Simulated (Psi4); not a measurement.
# NaBr (SMILES [Na][Br]), step by step, part 2 of 2

Psi4 1.11. Earlier steps stand in the parts before.

### 5 The vertical excitations at TDA-PBE0/def2-SVP (density fitting, save jk yes) (run 4)

Input file job.dat:

```
memory 1600 MB

molecule {
  0 1
  Na     1.96258829    -0.74810856     1.02486084
  Br    -2.04359329     0.77174903    -0.96914037
  units au
}

set {
  basis   def2-SVP
  save_jk true
}

from psi4.driver.procrouting.response.scf_response import tdscf_excitations
E, wfn = energy("pbe0", return_wfn=True)
states = tdscf_excitations(wfn, states=4, tda=True)
```

Command:

```
$ psi4 -n 1 job.dat job.out
```

job.out:

```text
Psi4 1.11 release

   => Loading Basis Set <=

    Name: DEF2-SVP
    Role: ORBITAL
    Keyword: BASIS

         ---------------------------------------------------------
                                   SCF
                              RKS Reference
                        1 Threads,   1525 MiB Core
         ---------------------------------------------------------

  ==> Geometry <==

    Molecular point group: c2v
    Full point group: C_inf_v

    Geometry (in Bohr), charge = 0, multiplicity = 1:

       Center              X                  Y                   Z               Mass
    ------------   -----------------  -----------------  -----------------  -----------------
         NA          -0.000000000000     0.000000000000     3.659881483137    22.989769282000
         BR           0.000000000000    -0.000000000000    -1.066163244888    78.918337600000

  Running in c2v symmetry.

  Rotational constants: A = ************  B =      0.15139  C =      0.15139 [cm^-1]
  Rotational constants: A = ************  B =   4538.53273  C =   4538.53273 [MHz]
  Nuclear repulsion =   81.463469382120365

  Charge       = 0
  Multiplicity = 1
  Electrons    = 46
  Nalpha       = 23
  Nbeta        = 23

  ==> Algorithm <==

  SCF Algorithm Type is DF.
  DIIS enabled.
  MOM disabled.
  Fractional occupation disabled.
  Guess Type is SAD.
  Energy threshold   = 1.00e-06
  Density threshold  = 1.00e-06
  Integral threshold = 1.00e-12

  ==> Primary Basis <==

  Basis Set: DEF2-SVP
    Blend: DEF2-SVP
    Number of shells: 19
    Number of basis functions: 47
    Number of Cartesian functions: 51
    Spherical Harmonics?: true
    Max angular momentum: 2

  ==> DFT Potential <==

   => LibXC <=

    Version 7.1.2

   => Composite Functional: PBE0 <=

    PBE0 Hyb-GGA Exchange-Correlation Functional

    Deriv               =              1
    GGA                 =           TRUE
    Meta                =          FALSE

    Exchange Hybrid     =           TRUE
    MP2 Hybrid          =          FALSE

   => Exchange Functionals <=

    0.7500   Perdew, Burke & Ernzerhof

   => Exact (HF) Exchange <=

    0.2500               HF

   => Correlation Functionals <=

    1.0000   Perdew, Burke & Ernzerhof

   => LibXC Density Thresholds  <==

    XC_HYB_GGA_XC_PBEH:  1.00E-15

   => Molecular Quadrature <=

    Radial Scheme          =       TREUTLER
    Pruning Scheme         =           NONE
    Nuclear Scheme         =       TREUTLER

    Blocking Scheme        =         OCTREE
    BS radius alpha        =              1
    Pruning alpha          =              1
    Radial Points          =             75
    Spherical Points       =            302
    Total Points           =          42920
    Total Blocks           =            433
    Max Points             =            256
    Max Functions          =             46
    Weights Tolerance      =       1.00E-15

   => Loading Basis Set <=

    Name: (DEF2-SVP AUX)
    Role: JKFIT
    Keyword: DF_BASIS_SCF

  ==> Integral Setup <==

  DFHelper Memory: AOs need 0.008 GiB; user supplied 1.075 GiB.
  SCF_SUBTYPE=INCORE selected. In-core MEM_DF algorithm will be used.
  Using in-core AOs.

  ==> MemDFJK: Density-Fitted J/K Matrices <==

    J tasked:                   Yes
    K tasked:                   Yes
    wK tasked:                   No
    Memory [MiB]:              1101
    Algorithm:                 Core
    Schwarz Cutoff:           1E-12
    Mask sparsity (%):       1.4486
    Fitting Condition:        1E-10

   => Auxiliary Basis Set <=

  Basis Set: (DEF2-SVP AUX)
    Blend: DEF2-UNIVERSAL-JKFIT
    Number of shells: 94
    Number of basis functions: 378
    Number of Cartesian functions: 508
    Spherical Harmonics?: true
    Max angular momentum: 5

  Cached 100.0% of DFT collocation blocks in 0.042 [GiB].

  Minimum eigenvalue in the overlap matrix is 3.0435802079E-02.
  Reciprocal condition number of the overlap matrix is 1.0056917952E-02.
    Using symmetric orthogonalization.

  ==> Pre-Iterations <==

  SCF Guess: Superposition of Atomic Densities via on-the-fly atomic UHF (no occupation information).

   -------------------------
    Irrep   Nso     Nmo
   -------------------------
     A1        23      23
     A2         4       4
     B1        10      10
     B2        10      10
   -------------------------
    Total      47      47
   -------------------------

  ==> Iterations <==

                           Total Energy        Delta E     RMS |[F,P]|

   @DF-RKS iter SAD: -2734.01254807524992   -2.73401e+03   0.00000e+00
   @DF-RKS iter   1: -2735.35076226302454   -1.33821e+00   5.18451e-02 DIIS/ADIIS
   @DF-RKS iter   2: -2734.80251401329042    5.48248e-01   6.15682e-02 DIIS/ADIIS
   @DF-RKS iter   3: -2735.73702252363319   -9.34509e-01   9.38598e-03 DIIS/ADIIS
   @DF-RKS iter   4: -2735.74814678527991   -1.11243e-02   1.91240e-03 DIIS/ADIIS
   @DF-RKS iter   5: -2735.74994487920821   -1.79809e-03   3.10432e-04 DIIS/ADIIS
   @DF-RKS iter   6: -2735.74998581796717   -4.09388e-05   5.99100e-05 DIIS
   @DF-RKS iter   7: -2735.74998785105981   -2.03309e-06   2.36706e-06 DIIS
   @DF-RKS iter   8: -2735.74998785358321   -2.52339e-09   8.52947e-08 DIIS
  Energy and wave function converged.

  ==> Post-Iterations <==

   Electrons on quadrature grid:
      Ntotal   =   46.0000256276 ; deviation = 2.563e-05

    Orbital Energies [Eh]
    ---------------------

    Doubly Occupied:

       1A1  -483.083199     2A1   -62.516354     3A1   -56.304416
       1B1   -56.303812     1B2   -56.303812     4A1   -38.600506
       5A1    -8.660965     6A1    -6.468937     2B1    -6.466366
       2B2    -6.466366     7A1    -2.555556     3B2    -2.554787
       3B1    -2.554787     1A2    -2.552764     8A1    -2.552703
       9A1    -2.297286     4B1    -1.210280     4B2    -1.210280
      10A1    -1.209048    11A1    -0.667481    12A1    -0.240626
       5B1    -0.220566     5B2    -0.220566

    Virtual:

      13A1    -0.061847     6B1     0.023535     6B2     0.023535
      14A1     0.055125    15A1     0.087653     2A2     0.253752
      16A1     0.253753     7B1     0.263216     7B2     0.263216
      17A1     0.330363    18A1     0.541841    19A1     0.636702
      20A1     0.639286     3A2     0.639292     8B1     0.666841
       8B2     0.666841     9B1     0.797469     9B2     0.797469
      21A1     0.801319    22A1     3.552915     4A2     3.553115
      23A1     3.561879    10B1     3.592223    10B2     3.592223

    Final Occupation by Irrep:
             A1    A2    B1    B2
    DOCC [    12,    1,    5,    5 ]
    NA   [    12,    1,    5,    5 ]
    NB   [    12,    1,    5,    5 ]

  @DF-RKS Final Energy: -2735.74998785358321

   => Energetics <=

    Nuclear Repulsion Energy =             81.4634693821203655
    One-Electron Energy =               -3976.3195530991183659
    Two-Electron Energy =                1238.6581727970294651
    DFT Exchange-Correlation Energy =     -79.5520769336145719
    Empirical Dispersion Energy =           0.0000000000000000
    VV10 Nonlocal Energy =                  0.0000000000000000
    Total Energy =                      -2735.7499878535827520

Computation Completed

Properties will be evaluated at   0.000000,   0.000000,   0.000000 [a0]

Properties computed using the SCF density matrix

 Multipole Moments:

 ------------------------------------------------------------------------------------
     Multipole            Electronic (a.u.)      Nuclear  (a.u.)        Total (a.u.)
 ------------------------------------------------------------------------------------

 L = 1.  Multiply by 2.5417464519 to convert [e a0] to [Debye]
 Dipole X            :          0.0000000           -0.0000000           -0.0000000
 Dipole Y            :          0.0000000           -0.0000000           -0.0000000
 Dipole Z            :          0.4485911            2.9429827            3.3915739
 Magnitude           :                                                    3.3915739

 ------------------------------------------------------------------------------------

	total time  =          3 seconds =       0.05 minutes

******************************************************************************************
**********                               WARNING                                **********
**********       The names of excited state variables changed between 1.5       **********
**********     and 1.6. For a quick solution, remove the symmetry specifier     **********
**********   from the variable name. For full details, see 'Notes on Psivars'   **********
**********                        in the documentation.                         **********
******************************************************************************************

         ---------------------------------------------------------
                         TDSCF excitation energies
         ---------------------------------------------------------

  ==> Options <==

     Residual threshold  : 1.0000e-04
     Initial guess       : denominators
     Reference           : RHF
     Solver type         : TDA (Davidson)

  ==> Requested Excitations <==

      1 singlet states with A1 symmetry
      1 singlet states with A2 symmetry
      1 singlet states with B1 symmetry
      1 singlet states with B2 symmetry

  ==> Seeking the lowest 1 singlet states with A1 symmetry

                         Generalized Davidson Solver

  ==> Options <==

    Max number of iterations        = 60
    Eigenvector tolerance           = 1.0000e-04
    Max number of expansion vectors = 200

  => Iterations <=
                           Max[D[value]]     Max[|R|]   # vectors
  DavidsonSolver iter   1:   1.52818e-01  3.84392e-02      4
  DavidsonSolver iter   2:   1.68243e-03  9.54805e-03      5
  DavidsonSolver iter   3:   2.58918e-05  1.35533e-03      6
  DavidsonSolver iter   4:   7.37934e-07  1.01375e-04      7
  DavidsonSolver iter   5:   7.95346e-09  1.61631e-05      8      Converged

  ==> Seeking the lowest 1 singlet states with A2 symmetry

                         Generalized Davidson Solver

  ==> Options <==

    Max number of iterations        = 60
    Eigenvector tolerance           = 1.0000e-04
    Max number of expansion vectors = 200

  => Iterations <=
                           Max[D[value]]     Max[|R|]   # vectors
  DavidsonSolver iter   1:   2.02958e-01  1.05373e-02      4
  DavidsonSolver iter   2:   1.39904e-04  9.65313e-04      5
  DavidsonSolver iter   3:   6.80282e-07  6.00063e-05      6      Converged

  ==> Seeking the lowest 1 singlet states with B1 symmetry

                         Generalized Davidson Solver

  ==> Options <==

    Max number of iterations        = 60
    Eigenvector tolerance           = 1.0000e-04
    Max number of expansion vectors = 200

  => Iterations <=
                           Max[D[value]]     Max[|R|]   # vectors
  DavidsonSolver iter   1:   1.22060e-01  1.03869e-02      4
  DavidsonSolver iter   2:   7.02696e-05  9.94256e-04      5
  DavidsonSolver iter   3:   9.34929e-07  1.38065e-04      6
  DavidsonSolver iter   4:   9.59628e-09  7.57279e-06      7      Converged

  ==> Seeking the lowest 1 singlet states with B2 symmetry

                         Generalized Davidson Solver

  ==> Options <==

    Max number of iterations        = 60
    Eigenvector tolerance           = 1.0000e-04
    Max number of expansion vectors = 200

  => Iterations <=
                           Max[D[value]]     Max[|R|]   # vectors
  DavidsonSolver iter   1:   1.22060e-01  1.03869e-02      4
  DavidsonSolver iter   2:   7.02696e-05  9.94256e-04      5
  DavidsonSolver iter   3:   9.34929e-07  1.38065e-04      6
  DavidsonSolver iter   4:   9.59628e-09  7.57279e-06      7      Converged

******************************************************************************************
**********                               WARNING                                **********
**********  Length-gauge rotatory strengths are **NOT** gauge-origin invariant  **********
******************************************************************************************

                                    Excitation Energy         Total Energy        Oscillator Strength             Rotatory Strength
     #   Sym: GS->ES (Trans)        au              eV              au          au (length)    au (velocity)    au (length)    au (velocity)
    ---- -------------------- --------------- --------------- --------------- --------------- --------------- --------------- ---------------
     1      A1->B2 (1 B2)      0.12199         3.31948        -2735.62800      0.0168          0.0126          0.0000         -0.0000
     2      A1->B1 (1 B1)      0.12199         3.31948        -2735.62800      0.0168          0.0126          0.0000         -0.0000
     3      A1->A1 (1 A1)      0.15111         4.11189        -2735.59888      0.1046          0.0662          0.0000         -0.0000
     4      A1->A2 (1 A2)      0.20282         5.51894        -2735.54717      0.0000          0.0000          0.0000         -0.0000

Contributing excitations
Only contributions with abs(coeff) > 1.00e-01 will be printed:

Excited State    1 (1 B2):   0.12199 au   373.51 nm f = 0.0168
  Sums of squares: Xssq =  1.000000e+00
      5b2  ->  13a1     0.997689 (99.538%)

Excited State    2 (1 B1):   0.12199 au   373.51 nm f = 0.0168
  Sums of squares: Xssq =  1.000000e+00
      5b1  ->  13a1     0.997689 (99.538%)

Excited State    3 (1 A1):   0.15111 au   301.53 nm f = 0.1046
  Sums of squares: Xssq =  1.000000e+00
     12a1  ->  13a1     0.979394 (95.921%)
      5b1  ->   6b1    -0.137313 ( 1.885%)
      5b2  ->   6b2    -0.137313 ( 1.885%)

Excited State    4 (1 A2):   0.20282 au   224.65 nm f = 0.0000
  Sums of squares: Xssq =  1.000000e+00
      5b1  ->   6b2    -0.706528 (49.918%)
      5b2  ->   6b1    -0.706528 (49.918%)

******************************************************************************************
**********                               WARNING                                **********
**********       The names of excited state variables changed between 1.5       **********
**********     and 1.6. For a quick solution, remove the symmetry specifier     **********
**********   from the variable name. For full details, see 'Notes on Psivars'   **********
**********                        in the documentation.                         **********
******************************************************************************************

    Psi4 run time: 0:00:08.69
```

Run time: 11 s. Hardware: 1 thread of Intel Xeon Platinum 8259CL at 2.50GHz (Skylake/Cascade Lake), shared host; peak memory 0.26 GiB.

The roots found:

```tsv
excited state	energy (eV)	strength	label
1	3.319	0.0168	B2 1
2	3.319	0.0168	B1 1
3	4.112	0.1046	A1 1
4	5.519	0.0000	A2 1
```

### 6 Summary of results

This closing draws on all 2 parts.

| quantity | value |
| --- | --- |
| run 1, PBE0-D4/def2-SVP: total energy at the end | -2735.75056 Eh |
| run 1, PBE0-D4/def2-SVP: dipole moment | 8.62 D |
| run 1, PBE0-D4/def2-SVP: HOMO energy | -6.00 eV |
| run 1, PBE0-D4/def2-SVP: LUMO energy | -1.68 eV |
| run 1, PBE0-D4/def2-SVP: HOMO–LUMO gap | 4.32 eV |
| run 1, PBE0-D4/def2-SVP: bond length | 2.501 Å |
| run 1, PBE0-D4/def2-SVP: dispersion energy | -1.51 kJ/mol |
| run 2, PBE0-D4/def2-SVP: harmonic wavenumber | 303 cm⁻¹ |
| run 2, PBE0-D4/def2-SVP: zero-point energy | 1.8 kJ/mol |
| run 2, PBE0-D4/def2-SVP: ideal-gas entropy at 298.15 K (symmetry number 1 as used) | 57.5 cal/(mol K) |
| run 3, MP2/def2-TZVPP: total energy | -2734.79883 Eh |
| run 3, MP2/def2-TZVPP: HOMO energy (Hartree–Fock orbitals) | -8.99 eV |
| run 3, MP2/def2-TZVPP: LUMO energy (Hartree–Fock orbitals) | -0.48 eV |
| run 3, MP2/def2-TZVPP: HOMO–LUMO gap (Hartree–Fock orbitals) | 8.51 eV |
| run 3, MP2/def2-TZVPP: correlation energy (10 core orbitals frozen) | -445.8 mEh |
| run 4, TDA-PBE0/def2-SVP: ground-state or mean-field energy | -2735.74999 Eh |
| run 4, TDA-PBE0/def2-SVP: dipole moment (PBE0 Kohn–Sham density) | 8.62 D |
| run 4, TDA-PBE0/def2-SVP: HOMO energy (PBE0 Kohn–Sham orbitals) | -6.00 eV |
| run 4, TDA-PBE0/def2-SVP: LUMO energy (PBE0 Kohn–Sham orbitals) | -1.68 eV |
| run 4, TDA-PBE0/def2-SVP: HOMO–LUMO gap (PBE0 Kohn–Sham orbitals) | 4.32 eV |
| run 4, TDA-PBE0/def2-SVP: lowest excitation energy | 3.32 eV |

The optimisation (run 1, PBE0-D4/def2-SVP) took 3 steps and changed the energy by -0.002 eV. The one mode (run 2, PBE0-D4/def2-SVP) is real, so the shape is a minimum at this level. At PBE0-D4/def2-SVP: The measured harmonic wavenumber is 302 cm⁻¹ (Huber and Herzberg, Constants of Diatomic Molecules); the computed value is within 1 cm⁻¹. The brightest of the 4 transitions from the ground state lies at 4.11 eV (302 nm, f = 0.105); the lowest, at 3.32 eV, has f = 0.017.
